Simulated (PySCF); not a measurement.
# cyclohexanecarbonitrile (C7H11N): a tour of settings, part 2 of 3

PySCF 2.14.0. Atoms count from 0. The steps go on from the part before.

### Step 4. Spin-spin couplings: OPBE/6-31G

Job settings and geometry (Å):

```
{"job": {"kind": "j", "xc": "OPBE", "basis": "6-31G", "scf": {"guess": "sap"}}, "charge": 0, "multiplicity": 1}
N      2.315181     0.540302    -1.951903
C      1.859906     0.406335    -0.911470
C      1.284677     0.237610     0.402504
C      0.204192     1.302344     0.644343
C     -0.974494     1.098890    -0.303011
C     -1.557949    -0.301384    -0.138950
C     -0.489408    -1.357206    -0.406150
C      0.693445    -1.173427     0.539925
H      2.096439     0.366767     1.130216
H     -0.137043     1.221073     1.679392
H      0.630610     2.298396     0.504530
H     -1.741289     1.849005    -0.099326
H     -0.635848     1.233862    -1.333037
H     -1.939368    -0.419492     0.878683
H     -2.393894    -0.436927    -0.827232
H     -0.141243    -1.270017    -1.437983
H     -0.910721    -2.356145    -0.276654
H      1.463144    -1.918622     0.326156
H      0.363861    -1.312111     1.572505
```

With the program's defaults for keys left out, this is: OPBE/6-31G indirect spin-spin coupling, non-relativistic, gas phase.

Output:

```text
final grid: 148544 points
cycle   1  E = -264.1583035036  dE =  5.374e+01  |g| = 9.120e+00  |ddm| = 4.865e+01
cycle   2  E = -265.3594109242  dE = -1.201e+00  |g| = 8.646e+00  |ddm| = 4.895e+01
cycle   3  E = -305.9012010795  dE = -4.054e+01  |g| = 7.401e+00  |ddm| = 2.377e+01
cycle   4  E = -321.4679348246  dE = -1.557e+01  |g| = 4.578e+00  |ddm| = 2.237e+01
cycle   5  E = -326.6738143435  dE = -5.206e+00  |g| = 2.108e+00  |ddm| = 6.370e+00
cycle   6  E = -322.5193269227  dE =  4.154e+00  |g| = 3.727e+00  |ddm| = 4.088e+00
cycle   7  E = -326.2920735994  dE = -3.773e+00  |g| = 2.445e+00  |ddm| = 2.365e+00
cycle   8  E = -325.0365065318  dE =  1.256e+00  |g| = 3.114e+00  |ddm| = 1.384e+00
cycle   9  E = -322.5666515776  dE =  2.470e+00  |g| = 3.582e+00  |ddm| = 1.880e+00
cycle  10  E = -327.4474992737  dE = -4.881e+00  |g| = 1.267e+00  |ddm| = 3.313e+00
cycle  11  E = -327.7957006199  dE = -3.482e-01  |g| = 6.175e-01  |ddm| = 2.155e+00
cycle  12  E = -327.8833320433  dE = -8.763e-02  |g| = 2.369e-01  |ddm| = 1.004e+00
cycle  13  E = -327.8969976031  dE = -1.367e-02  |g| = 3.653e-02  |ddm| = 2.439e-01
cycle  14  E = -327.8973264116  dE = -3.288e-04  |g| = 1.382e-02  |ddm| = 5.973e-02
cycle  15  E = -327.8973722198  dE = -4.581e-05  |g| = 2.568e-03  |ddm| = 1.559e-02
cycle  16  E = -327.8973739551  dE = -1.735e-06  |g| = 1.018e-03  |ddm| = 4.733e-03
cycle  17  E = -327.8973742027  dE = -2.476e-07  |g| = 1.790e-04  |ddm| = 1.204e-03
cycle  18  E = -327.8973742113  dE = -8.662e-09  |g| = 5.567e-05  |ddm| = 3.420e-04
cycle  19  E = -327.8973742120  dE = -6.970e-10  |g| = 1.928e-05  |ddm| = 6.571e-05
converged SCF energy = -327.8973742120

Indirect spin-spin couplings (Hz)
  i      j    bonds     total        FC       PSO       DSO        SD
  0 N    1 C    1     -6.884    -4.531     1.673    -0.049    -3.977
  0 N    2 C    2      4.239     3.869     0.406     0.052    -0.087
  0 N    3 C    3     -0.815    -0.855     0.035     0.023    -0.017
  0 N    7 C    3     -0.816    -0.857     0.035     0.023    -0.017
  0 N    8 H    3     -1.714    -1.813    -0.124     0.174     0.049
  0 N    9 H    4     -0.208    -0.321    -0.082     0.170     0.025
  0 N   10 H    4      0.174     0.070     0.086     0.048    -0.030
  0 N   17 H    4      0.174     0.070     0.086     0.048    -0.030
  0 N   18 H    4     -0.209    -0.321    -0.082     0.170     0.025
  1 C    2 C    1     63.373    64.599    -1.551     0.325         -
  1 C    3 C    2     -3.632    -3.643    -0.062     0.073         -
  1 C    4 C    3      1.141     1.100    -0.019     0.060         -
  1 C    6 C    3      1.140     1.099    -0.019     0.060         -
  1 C    7 C    2     -3.643    -3.654    -0.062     0.073         -
  1 C    8 H    2     -8.993    -8.982    -0.130     0.119         -
  1 C    9 H    3      9.659     9.810     0.179    -0.330         -
  1 C   10 H    3      2.608     2.466    -0.094     0.236         -
  1 C   11 H    4     -0.514    -0.391     0.091    -0.214         -
  1 C   16 H    4     -0.515    -0.392     0.091    -0.214         -
  1 C   17 H    3      2.609     2.466    -0.094     0.236         -
  1 C   18 H    3      9.653     9.804     0.179    -0.330         -
  2 C    3 C    1     38.528    38.413    -0.164     0.278         -
  2 C    4 C    2     -2.586    -2.567    -0.074     0.054         -
  2 C    5 C    3      2.403     2.418    -0.045     0.030         -
  2 C    6 C    2     -2.582    -2.563    -0.073     0.054         -
  2 C    7 C    1     38.535    38.420    -0.163     0.278         -
  2 C    8 H    1    153.251   151.315     0.692     1.245         -
  2 C    9 H    2     -2.586    -2.771     0.105     0.081         -
  2 C   10 H    2     -4.208    -4.295     0.051     0.036         -
  2 C   11 H    3      7.263     7.472     0.148    -0.357         -
  2 C   12 H    3      2.245     2.147    -0.034     0.132         -
  2 C   13 H    4     -0.152    -0.142     0.042    -0.052         -
  2 C   14 H    4     -0.744    -0.553     0.123    -0.315         -
  2 C   15 H    3      2.249     2.151    -0.034     0.132         -
  2 C   16 H    3      7.261     7.470     0.148    -0.357         -
  2 C   17 H    2     -4.193    -4.280     0.051     0.036         -
  2 C   18 H    2     -2.572    -2.758     0.105     0.080         -
  3 C    4 C    1     37.873    37.958    -0.330     0.245         -
  3 C    5 C    2     -2.693    -2.635    -0.099     0.040         -
  3 C    6 C    3      2.715     2.732    -0.037     0.020         -
  3 C    7 C    2     -2.159    -2.139    -0.064     0.044         -
  3 C    8 H    2     -5.037    -5.150     0.115    -0.002         -
  3 C    9 H    1    142.387   140.600     0.703     1.084         -
  3 C   10 H    1    141.741   139.979     0.714     1.048         -
  3 C   11 H    2     -3.192    -3.235     0.094    -0.051         -
  3 C   12 H    2     -4.161    -4.225     0.054     0.010         -
  3 C   13 H    3      2.214     2.133    -0.028     0.110         -
  3 C   14 H    3      7.169     7.407     0.152    -0.390         -
  3 C   15 H    4     -0.159    -0.129     0.066    -0.097         -
  3 C   16 H    4     -0.704    -0.506     0.137    -0.335         -
  3 C   17 H    3      5.808     6.027     0.169    -0.388         -
  3 C   18 H    3      1.677     1.568    -0.001     0.110         -
  4 C    5 C    1     37.188    37.206    -0.257     0.239         -
  4 C    6 C    2     -2.578    -2.537    -0.081     0.040         -
  4 C    7 C    3      2.718     2.735    -0.037     0.020         -
  4 C    8 H    3      5.522     5.726     0.183    -0.386         -
  4 C    9 H    2     -4.062    -4.123     0.089    -0.028         -
  4 C   10 H    2     -4.011    -4.058     0.094    -0.046         -
  4 C   11 H    1    138.955   137.075     0.864     1.017         -
  4 C   12 H    1    141.693   139.875     0.712     1.105         -
  4 C   13 H    2     -3.934    -3.995     0.094    -0.032         -
  4 C   14 H    2     -3.909    -3.949     0.106    -0.067         -
  4 C   15 H    3      2.113     2.008    -0.020     0.124         -
  4 C   16 H    3      6.919     7.153     0.161    -0.394         -
  4 C   17 H    4     -0.735    -0.546     0.150    -0.340         -
  4 C   18 H    4     -0.260    -0.230     0.074    -0.104         -
  5 C    6 C    1     37.213    37.231    -0.257     0.239         -
  5 C    7 C    2     -2.695    -2.637    -0.099     0.040         -
  5 C    8 H    4     -0.719    -0.538     0.148    -0.328         -
  5 C    9 H    3      2.069     1.982    -0.011     0.098         -
  5 C   10 H    3      6.766     6.999     0.158    -0.390         -
  5 C   11 H    2     -4.218    -4.245     0.102    -0.075         -
  5 C   12 H    2     -3.786    -3.862     0.090    -0.014         -
  5 C   13 H    1    138.521   136.647     0.809     1.065         -
  5 C   14 H    1    138.803   136.950     0.851     1.002         -
  5 C   15 H    2     -3.793    -3.869     0.090    -0.014         -
  5 C   16 H    2     -4.220    -4.247     0.102    -0.075         -
  5 C   17 H    3      6.761     6.994     0.158    -0.390         -
  5 C   18 H    3      2.057     1.970    -0.011     0.098         -
  6 C    7 C    1     37.874    37.958    -0.329     0.245         -
  6 C    8 H    3      5.518     5.722     0.183    -0.386         -
  6 C    9 H    4     -0.263    -0.232     0.073    -0.104         -
  6 C   10 H    4     -0.736    -0.547     0.150    -0.340         -
  6 C   11 H    3      6.916     7.150     0.161    -0.394         -
  6 C   12 H    3      2.112     2.007    -0.020     0.124         -
  6 C   13 H    2     -3.928    -3.990     0.094    -0.032         -
  6 C   14 H    2     -3.909    -3.949     0.107    -0.067         -
  6 C   15 H    1    141.634   139.815     0.713     1.106         -
  6 C   16 H    1    138.980   137.099     0.865     1.017         -
  6 C   17 H    2     -4.016    -4.064     0.093    -0.045         -
  6 C   18 H    2     -4.073    -4.134     0.089    -0.028         -
  7 C    8 H    2     -5.047    -5.160     0.115    -0.002         -
  7 C    9 H    3      1.682     1.573    -0.001     0.110         -
  7 C   10 H    3      5.812     6.031     0.169    -0.388         -
  7 C   11 H    4     -0.703    -0.505     0.137    -0.335         -
  7 C   12 H    4     -0.159    -0.129     0.066    -0.096         -
  7 C   13 H    3      2.216     2.135    -0.028     0.110         -
  7 C   14 H    3      7.169     7.407     0.152    -0.390         -
  7 C   15 H    2     -4.162    -4.226     0.054     0.010         -
  7 C   16 H    2     -3.187    -3.229     0.095    -0.052         -
  7 C   17 H    1    141.716   139.954     0.714     1.048         -
  7 C   18 H    1    142.343   140.555     0.704     1.084         -
  8 H    9 H    3      3.813     3.755    -0.093     0.151         -
  8 H   10 H    3      2.725     2.800     0.022    -0.097         -
  8 H   12 H    4     -1.445    -0.577     0.668    -1.536         -
  8 H   13 H    5     -0.354     0.160     0.443    -0.956         -
  8 H   14 H    5     -0.180     0.765     0.765    -1.710         -
  8 H   15 H    4     -1.445    -0.578     0.668    -1.536         -
  8 H   17 H    3      2.719     2.793     0.022    -0.097         -
  8 H   18 H    3      3.816     3.757    -0.093     0.153         -
  9 H   10 H    2    -19.323   -18.355     0.805    -1.773         -
  9 H   11 H    3      2.839     2.998    -0.053    -0.106         -
  9 H   12 H    3     10.529    12.115     0.942    -2.528         -
  9 H   13 H    4      0.177    -0.630    -0.792     1.598         -
  9 H   14 H    4     -1.374    -0.532     0.587    -1.429         -
  9 H   15 H    5     -0.828    -0.015     0.620    -1.433         -
  9 H   16 H    5     -0.412     0.189     0.449    -1.051         -
  9 H   17 H    4     -1.224    -0.432     0.618    -1.410         -
  9 H   18 H    4      0.255    -0.562    -0.767     1.584         -
 10 H   11 H    3      2.930     3.132    -0.020    -0.182         -
 10 H   12 H    3      2.948     3.017    -0.117     0.049         -
 10 H   13 H    4     -1.377    -0.558     0.590    -1.410         -
 10 H   14 H    4      0.316     1.220     0.752    -1.656         -
 10 H   15 H    5     -0.484     0.138     0.470    -1.093         -
 10 H   16 H    5     -0.245     0.718     0.755    -1.719         -
 10 H   17 H    4      0.697     1.618     0.803    -1.725         -
 10 H   18 H    4     -1.222    -0.431     0.618    -1.409         -
 11 H   12 H    2    -19.620   -18.652     0.791    -1.758         -
 11 H   13 H    3      2.782     2.960    -0.045    -0.133         -
 11 H   14 H    3      3.042     3.286    -0.001    -0.243         -
 11 H   15 H    4     -1.394    -0.572     0.573    -1.395         -
 11 H   16 H    4      0.209     1.130     0.754    -1.675         -
 11 H   17 H    5     -0.248     0.715     0.756    -1.719         -
 11 H   18 H    5     -0.413     0.188     0.449    -1.051         -
 12 H   13 H    3     10.395    11.991     0.947    -2.543         -
 12 H   14 H    3      2.855     2.990    -0.079    -0.056         -
 12 H   15 H    4      0.194    -0.719    -0.874     1.786         -
 12 H   16 H    4     -1.394    -0.571     0.573    -1.395         -
 12 H   17 H    5     -0.485     0.137     0.470    -1.092         -
 12 H   18 H    5     -0.829    -0.016     0.620    -1.434         -
 13 H   14 H    2    -19.189   -18.166     0.834    -1.857         -
 13 H   15 H    3     10.408    12.004     0.947    -2.543         -
 13 H   16 H    3      2.787     2.966    -0.044    -0.135         -
 13 H   17 H    4     -1.383    -0.564     0.591    -1.410         -
 13 H   18 H    4      0.161    -0.645    -0.791     1.597         -
 14 H   15 H    3      2.851     2.987    -0.078    -0.058         -
 14 H   16 H    3      3.041     3.286     0.001    -0.245         -
 14 H   17 H    4      0.315     1.220     0.752    -1.656         -
 14 H   18 H    4     -1.380    -0.537     0.587    -1.430         -
 15 H   16 H    2    -19.655   -18.689     0.790    -1.755         -
 15 H   17 H    3      2.948     3.015    -0.119     0.052         -
 15 H   18 H    3     10.524    12.110     0.942    -2.529         -
 16 H   17 H    3      2.927     3.128    -0.020    -0.181         -
 16 H   18 H    3      2.842     3.002    -0.052    -0.108         -
 17 H   18 H    2    -19.317   -18.349     0.805    -1.773         -
```

It took 44 s on 1 thread of Arm Neoverse N1, shared host; peak memory 0.58 GiB.

This basis has no tight s functions, so the Fermi-contact terms are rough.

Couplings of 1 Hz or more, nine at most for each number of bonds, with means over like pairs (isotopes 13C, 1H, 15N):

| pair | bonds | J (Hz) | Fermi contact (Hz) | dihedral (°) |
| --- | --- | --- | --- | --- |
| C2–H8 | 1 | 153.3 | 151.3 | – |
| C3–H9 | 1 | 142.4 | 140.6 | – |
| C3–H10 | 1 | 141.7 | 140.0 | – |
| C4–H12 | 1 | 141.7 | 139.8 | – |
| C4–H11 | 1 | 139.0 | 137.1 | – |
| C5–H14 | 1 | 138.8 | 136.9 | – |
| C5–H13 | 1 | 138.5 | 136.6 | – |
| C1–C2 | 1 | 63.4 | 64.6 | – |
| C2–C3 | 1 | 38.5 | 38.4 | – |
| H11–H12 | 2 | -19.6 | -18.7 | – |
| H9–H10 | 2 | -19.3 | -18.4 | – |
| H13–H14 | 2 | -19.2 | -18.2 | – |
| C1–H8 | 2 | -9.0 | -9.0 | – |
| C3–H8 | 2 | -5.0 | -5.2 | – |
| N0–C2 | 2 | 4.2 | 3.9 | – |
| C5–H11 | 2 | -4.2 | -4.2 | – |
| C2–H10 | 2 | -4.2 | -4.3 | – |
| C3–H12 | 2 | -4.2 | -4.2 | – |
| H9–H12 | 3 | 10.5 | 12.1 | 177 |
| H12–H13 | 3 | 10.4 | 12.0 | -177 |
| C1–H9 | 3 | 9.7 | 9.8 | -174 |
| C2–H11 | 3 | 7.3 | 7.5 | 179 |
| C3–H14 | 3 | 7.2 | 7.4 | -180 |
| C4–H16 | 3 | 6.9 | 7.2 | 179 |
| C5–H10 | 3 | 6.8 | 7.0 | 179 |
| C3–H17 | 3 | 5.8 | 6.0 | 178 |
| C4–H8 | 3 | 5.5 | 5.7 | -177 |
| H8–H12 | 4 | -1.4 | -0.6 | – |
| H11–H15 | 4 | -1.4 | -0.6 | – |
| H10–H13 | 4 | -1.4 | -0.6 | – |
| H9–H14 | 4 | -1.4 | -0.5 | – |
| H9–H17 | 4 | -1.2 | -0.4 | – |

The spin-dipole term was solved for some atoms only; pairs without it lack that part.

Quadrupole couplings from the field gradients of the same density:

| atom | isotope | eQq/h (MHz) | η |
| --- | --- | --- | --- |
| N0 | 14N | -2.773 | 0.01 |

(Part 2 of 3 ends here.)
